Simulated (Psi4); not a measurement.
# AlGeNH4O (SMILES [NH2][GeH]1[O][AlH]1): CAM-B3LYP/6-31G(d) (spherical functions)

Aim: the energy change on altering one bond length of AlGeNH4O at CAM-B3LYP/6-31G* (spherical functions), from 2 runs. 

The calculation is run with Psi4 1.11.

## (1) Starting point

The species is AlGeNH4O (8 atoms), meant as a singlet with charge 0. As SMILES, `[NH2][GeH]1[O][AlH]1`. Geometry: relaxed at PBE0-D4/def2-TZVP. This is one conformer, not always the lowest.

Bond lengths: N1–Ge2 1.822 Å, Ge2–O3 1.896 Å, Ge2–Al4 2.331 Å, O3–Al4 1.699 Å, N1–H5 1.009 Å, N1–H6 1.008 Å, Ge2–H7 1.543 Å, Al4–H8 1.577 Å. Some angles: N1–Ge2–O3 114.7°, N1–Ge2–Al4 126.9°, O3–Ge2–Al4 46.0°, Ge2–O3–Al4 80.7°, Ge2–Al4–O3 53.4°, N1–Ge2–H7 103.9°, O3–Ge2–H7 108.8°, Al4–Ge2–H7 128.4°, Ge2–N1–H5 116.8°, Ge2–N1–H6 117.5°.

## (2) A single-point energy at CAM-B3LYP/6-31G(d) (spherical functions)

The input, job.inp:

```
memory 2200 mb

molecule {
  0 1
  N     -1.89104893     2.51409164     0.97207512
  Ge     0.45183352     0.00018897     1.18466931
  O      2.22515251    -0.65384524    -1.85854564
  Al     0.81541682    -3.50903244    -1.45338836
  H     -1.25213253     4.30177255     1.15632342
  H     -3.17870831     2.40221985    -0.42726708
  H      2.33929197     0.96735080     3.18494441
  H      0.66461668    -6.13046052    -2.86406891
  units bohr
  symmetry c1
}

set basis 6-31G*
set reference rks
set puream true
set e_convergence 1e-09
set d_convergence 1e-08
set scf_type pk
set dft_radial_points 99
set dft_spherical_points 590

E, wfn = energy("cam-b3lyp", return_wfn=True)
oeprop(wfn, "QUADRUPOLE", "DIPOLE", "LOWDIN_CHARGES", title="CAM-B3LYP")
```

Run with:

```sh
psi4 -i job.inp -o job.out -n 1
```

job.out, shortened:

```text
[...]
  Running in c1 symmetry.
[...]
  Nuclear repulsion =  340.293350484483199
[...]
  Multiplicity = 1
[...]
  Nalpha       = 32
  Nbeta        = 32
[...]
    Number of basis functions: 86
[...]
   @RKS iter   1: -2450.00682734011434   -2.29949e+00   3.20675e-02 DIIS/ADIIS
[...]
   @RKS iter  13: -2451.59864588780647   -9.54969e-12   5.06549e-09 DIIS
[...]
    Orbital Energies [Eh]
    ---------------------
    Doubly Occupied:
       1A   -398.797972     2A    -56.126478     3A    -49.868456
       4A    -44.394854     5A    -44.393689     6A    -44.393280
       7A    -19.176338     8A    -14.378922     9A     -6.310689
      10A     -4.484921    11A     -4.482014    12A     -4.480885
      13A     -4.226633    14A     -2.782379    15A     -2.778041
      16A     -2.775822    17A     -1.290814    18A     -1.288876
      19A     -1.286297    20A     -1.284592    21A     -1.283379
      22A     -0.988139    23A     -0.913088    24A     -0.595396
      25A     -0.549487    26A     -0.477570    27A     -0.445460
      28A     -0.416238    29A     -0.396703    30A     -0.353739
      31A     -0.318918    32A     -0.271176
[...]
  @RKS Final Energy: -2451.59864588780647
   => Energetics <=
    Nuclear Repulsion Energy =            340.2933504844831987
    One-Electron Energy =               -4090.7976952226154026
    Two-Electron Energy =                1387.3107853259975855
    DFT Exchange-Correlation Energy =     -88.4050864756717516
    Empirical Dispersion Energy =           0.0000000000000000
    VV10 Nonlocal Energy =                  0.0000000000000000
    Total Energy =                      -2451.5986458878064695
[...]
 Multipole Moments:
 ------------------------------------------------------------------------------------
     Multipole            Electronic (a.u.)      Nuclear  (a.u.)        Total (a.u.)
 ------------------------------------------------------------------------------------
 L = 1.  Multiply by 2.5417464519 to convert [e a0] to [Debye]
 Dipole X            :          1.2610970           -1.7206821           -0.4595852
 Dipole Y            :         -1.0529889            0.7239704           -0.3290185
 Dipole Z            :          3.7601515           -3.7933523           -0.0332008
 Magnitude           :                                                    0.5661926
 L = 2.  Multiply by 1.3450342976 to convert [e a0^2] to [Debye ang]
 Quadrupole XX       :       -116.7206324           85.0297183          -31.6909141
 Quadrupole XY       :         81.5092538          -82.9999158           -1.4906620
[...]
```

Wall time 20 s (1 thread of Intel Xeon Platinum 8375C at 2.90GHz (Ice Lake), shared host); peak memory 1.2 GiB.

## (3) The distorted shape at the same level

The input, calc.py:

```python
import psi4

psi4.set_memory('2200 MB')
psi4.set_num_threads(1)
psi4.set_output_file('output.dat', False)

mol = psi4.geometry("""
0 1
N     -1.169755     0.857386     0.465649
Ge     0.070045    -0.472914     0.578149
O      1.008445    -0.819014    -1.032251
Al     0.262445    -2.329914    -0.817851
H     -0.662600     2.276400     0.611900
H     -1.851155     0.798186    -0.274851
H      1.068845     0.038886     1.636649
H      0.182645    -3.717114    -1.564351
symmetry c1
""")

options = {'reference': 'rks', 'puream': True, 'e_convergence': 1e-09, 'd_convergence': 1e-08, 'scf_type': 'pk', 'dft_radial_points': 99, 'dft_spherical_points': 590}
psi4.set_options(options)

E, wfn = psi4.energy('cam-b3lyp/6-31G*', return_wfn=True)
psi4.oeprop(wfn, 'MAYER_INDICES', 'WIBERG_LOWDIN_INDICES', 'QUADRUPOLE')
print('E =', round(E, 9))
for k, v in sorted(psi4.core.scalar_variables().items()):
    print(f'{k:45s} {v:18.10f}')
```

Run with:

```sh
python calc.py
```

output.dat, shortened:

```text
[...]
  Running in c1 symmetry.
[...]
  Nuclear repulsion =  337.797256993077610
[...]
  Multiplicity = 1
[...]
  Nalpha       = 32
  Nbeta        = 32
[...]
    Number of basis functions: 86
[...]
   @RKS iter   1: -2449.84824828959017   -2.36865e+00   3.22471e-02 ADIIS/DIIS
[...]
   @RKS iter  13: -2451.51464585689337   -1.36424e-11   8.71692e-09 DIIS
[...]
  @RKS Final Energy: -2451.51464585689337
   => Energetics <=
    Nuclear Repulsion Energy =            337.7972569930776103
    One-Electron Energy =               -4085.8342757141826951
    Two-Electron Energy =                1384.8175357895931938
    DFT Exchange-Correlation Energy =     -88.2951629253817174
    Empirical Dispersion Energy =           0.0000000000000000
    VV10 Nonlocal Energy =                  0.0000000000000000
    Total Energy =                      -2451.5146458568938215
[...]
 Multipole Moments:
 ------------------------------------------------------------------------------------
     Multipole            Electronic (a.u.)      Nuclear  (a.u.)        Total (a.u.)
 ------------------------------------------------------------------------------------
 L = 1.  Multiply by 2.5417464519 to convert [e a0] to [Debye]
 Dipole X            :          1.1472324           -1.5539278           -0.4066955
 Dipole Y            :         -1.6160429            1.1905470           -0.4254959
 Dipole Z            :          3.6912791           -3.7452648           -0.0539857
 Magnitude           :                                                    0.5910689
 L = 2.  Multiply by 1.3450342976 to convert [e a0^2] to [Debye ang]
 Quadrupole XX       :       -115.9435465           84.0401284          -31.9034181
 Quadrupole XY       :         81.5947281          -82.7087767           -1.1140486
[...]
```

The script printed:

```text
E = -2451.514645857
CURRENT ENERGY                                  -2451.5146458569
CURRENT REFERENCE ENERGY                        -2451.5146458569
DD SOLVATION ENERGY                                 0.0000000000
DFT FUNCTIONAL TOTAL ENERGY                     -2451.5146458569
DFT TOTAL ENERGY                                -2451.5146458569
DFT VV10 ENERGY                                     0.0000000000
DFT XC ENERGY                                     -88.2951629254
GRID ELECTRONS ALPHA                               32.0000001338
GRID ELECTRONS BETA                                32.0000001338
GRID ELECTRONS TOTAL                               64.0000002676
NUCLEAR REPULSION ENERGY                          337.7972569931
ONE-ELECTRON ENERGY                             -4085.8342757142
PCM POLARIZATION ENERGY                             0.0000000000
PE ENERGY                                           0.0000000000
SCF ITERATION ENERGY                            -2451.5146458569
SCF ITERATIONS                                     13.0000000000
SCF TOTAL ENERGY                                -2451.5146458569
TWO-ELECTRON ENERGY                              1384.8175357896
XC GRID RADIAL POINTS                              99.0000000000
XC GRID SPHERICAL POINTS                          590.0000000000
XC GRID TOTAL POINTS                           445023.0000000000
```

Run time: 22 s. Hardware: 1 thread of Intel Xeon Platinum 8375C at 2.90GHz (Ice Lake), shared host; peak memory 1.2 GiB.

## (4) What came out

At CAM-B3LYP/6-31G* (spherical functions):

```
                                                         quantity           value
                                        first shape: total energy  -2451.59865 Eh
                                       first shape: dipole moment          1.44 D
                                         first shape: HOMO energy        -7.38 eV
                                         first shape: LUMO energy        -0.21 eV
                                       first shape: HOMO–LUMO gap         7.17 eV
                                    distorted shape: total energy  -2451.51465 Eh
                                   distorted shape: dipole moment          1.50 D
                                     distorted shape: HOMO energy        -7.40 eV
                                     distorted shape: LUMO energy        -0.45 eV
                                   distorted shape: HOMO–LUMO gap         6.95 eV
energy change with the N1–H5 bond stretched from 1.009 to 1.514 Å        2.286 eV
```

**Reading.** With the N1–H5 bond stretched from 1.009 to 1.514 Å the energy rises by 2.29 eV (53 kcal/mol). The first shape isn't relaxed at this level, so the change isn't measured from a minimum.
